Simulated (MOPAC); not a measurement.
# AsBr3 (arsenous tribromide) at PM7

Aim: the vertical ionisation energy of AsBr3 (arsenous tribromide) at PM7, from 2 runs. 

Program for the calculation: MOPAC 23.2.5.

2 further runs of the same task are left out: 2 set aside as unsound or not needed.

## 1. The system as given

The species is AsBr3 (4 atoms), meant as a singlet with charge 0. SMILES: `Br[As](Br)Br`. Geometry: optimised at PM7.

Bond lengths: Br1–As2 2.311 Å, As2–Br3 2.311 Å, As2–Br4 2.311 Å. Angles: Br1–As2–Br3 101.0°, Br1–As2–Br4 101.0°, Br3–As2–Br4 101.0°.

## 2. Vibrational wavenumbers at PM7

run.mop reads:

```
THERMO FORCE SINGLET PM7 AUX(PRECISION=6) T=10M THREADS=1


Br 0.758793 1 0.502136 1 1.860264 1
As -0.740959 1 -0.140931 1 0.224271 1
Br 0.401463 1 -1.893347 1 -0.757166 1
Br -0.424280 1 1.526210 1 -1.344017 1
```

Launch:

```console
$ mopac run.mop
```

run.out:

```text
MOPAC v23.2.5
PM7 CALCULATION RESULTS
[...]
           Empirical Formula: Br3 As  =     4 atoms
      MOLECULAR POINT GROUP   :   C3v
[...]
 DIPOLE           X         Y         Z       TOTAL
 POINT-CHG.     0.565    -0.685     0.871     1.244
 HYBRID        -0.064     0.078    -0.099     0.142
 SUM            0.501    -0.607     0.772     1.102
          GRADIENT NORM =   0.02366
[...]
          ZERO POINT ENERGY       1.618 KCAL/MOL
[...]
 FREQUENCY            90.52         Br1 -- As2         +42.3% ( 92.2%)      0.0%
[...]
 FREQUENCY           123.85         As2 -- Br3         +33.3% ( 90.1%)      0.0%
[...]
 FREQUENCY           273.15         As2 -- Br3         +44.7% ( 85.7%)     88.7%
[...]
 FREQUENCY           280.73         As2 -- Br3         +33.3% ( 64.4%)     65.4%
[...]
   TEMP. (K)   PARTITION FUNCTION   H.O.F.    ENTHALPY  HEAT CAPACITY ENTROPY
                                   KCAL/MOL   CAL/MOLE    CAL/K/MOL  CAL/K/MOL
 298.00  VIB.     0.4450D+02                  2226.1652    10.9950    15.0130
         ROT.     0.4630D+06                   888.2803     2.9808    28.9050
         INT.     0.2061D+08                  3114.4455    13.9758    43.9180
         TRA.     0.5396D+28                  1480.4672     4.9680    43.1325
         TOT.                      -38.924    4594.9127    18.9438    87.0505
 200.00  VIB.     0.1155D+02                  1187.7204    10.0369    10.8000
         ROT.     0.2546D+06                   596.1613     2.9808    27.7164
[...]
           FORCE CONSTANT IN CARTESIAN COORDINATES (Millidynes/A)
    ATOM   CHEMICAL       X               Y               Z
   NUMBER   SYMBOL  FORCE CONSTANT  FORCE CONSTANT  FORCE CONSTANT
      1      Br        1.926920        0.145519        0.138812
      2      As        1.783466        1.756763        1.705291
      3      Br        0.242850        1.829599        0.138804
      4      Br        0.242824        0.283686        1.684742
[...]
 * JOB ENDED NORMALLY *
[...]
```

It took 0.12 s on 1 thread of Arm Neoverse V1, shared host.

## 3. The doublet cation: a single-point energy at PM7

Edit run.mop of step 2 so:

```diff
@@ -1,3 +1,3 @@
-THERMO FORCE SINGLET PM7 AUX(PRECISION=6) T=10M THREADS=1
-
+PM7 CHARGE=1 1SCF UHF DISP DOUBLET AUX(PRECISION=6) T=10M THREADS=1
+AsBr3 charge 1
```

Launch:

```console
$ mopac run.mop
```

run.out:

```text
MOPAC v23.2.5
PM7 CALCULATION RESULTS
[...]
           Empirical Formula: Br3 As  =     4 atoms
      MOLECULAR POINT GROUP   :   C3v
[...]
     SCF FIELD WAS ACHIEVED
[...]
                              SUM =        180.89581 KCAL/MOL = FINAL HEAT OF FORMATION
          TOTAL ENERGY            =       -788.07856 EV
          ELECTRONIC ENERGY       =      -1860.44336 EV
          CORE-CORE REPULSION     =       1072.36479 EV
          COSMO AREA              =        143.07 SQUARE ANGSTROMS
          COSMO VOLUME            =        139.52 CUBIC ANGSTROMS
          IONIZATION POTENTIAL    =         14.963014 EV
          ALPHA SOMO LUMO (EV)    =        -14.963 -7.544
          BETA  SOMO LUMO (EV)    =        -15.270 -9.304
          NO. OF ALPHA ELECTRONS  =         13
          NO. OF BETA  ELECTRONS  =         12
          MOLECULAR WEIGHT        =        314.6336         POINT GROUP:  C3v
[...]
                             CARTESIAN COORDINATES
   1   Br        0.758793000     0.502136000     1.860264000
   2   As       -0.740959000    -0.140931000     0.224271000
   3   Br        0.401463000    -1.893347000    -0.757166000
   4   Br       -0.424280000     1.526210000    -1.344017000
           Empirical Formula: Br3 As  =     4 atoms
      MOLECULAR POINT GROUP   :   C3v
[...]
              NET ATOMIC CHARGES AND DIPOLE CONTRIBUTIONS
  ATOM NO.   TYPE          CHARGE      No. of ELECS.   s-Pop       p-Pop       d-Pop
    1         Br           0.212172        6.7878     1.91721     4.86739     0.00323
    2         As           0.363406        4.6366     1.66360     2.54384     0.42916
    3         Br           0.212208        6.7878     1.91721     4.86735     0.00323
    4         Br           0.212215        6.7878     1.91720     4.86735     0.00323
 DIPOLE           X         Y         Z       TOTAL
 POINT-CHG.    -0.594    -0.112     0.183     0.631
 HYBRID        -0.405    -0.076     0.125     0.431
 SUM           -0.999    -0.188     0.308     1.062
[...]
                    (S**2)  =    0.778969
[...]
 * JOB ENDED NORMALLY *
[...]
```

It took 0.04 s on 1 thread of Arm Neoverse V1, shared host.

## 4. What came out

Level: PM7.

| quantity | value |
| --- | --- |
| run 2, PM7: heat of formation | -38.9 kcal/mol |
| run 2, PM7: lowest harmonic wavenumber | 91 cm⁻¹ |
| run 2, PM7: highest harmonic wavenumber | 281 cm⁻¹ |
| run 2, PM7: zero-point energy | 6.8 kJ/mol |
| doublet cation: total energy | -28.96135 Eh |
| doublet cation: HOMO energy (over α and β) | -14.96 eV |
| doublet cation: LUMO energy (over α and β) | -9.30 eV |
| doublet cation: dispersion energy | -1.36 kJ/mol |
| doublet cation: heat of formation | 180.9 kcal/mol |
| doublet cation: ⟨S²⟩ | 0.779 |
| vertical ionisation energy (to the doublet cation) | 9.532 eV |

What this shows: Removing an electron at fixed nuclei costs 9.53 eV (920 kJ/mol). All 6 modes (run 2, PM7) are real, so the shape is a minimum at this level.
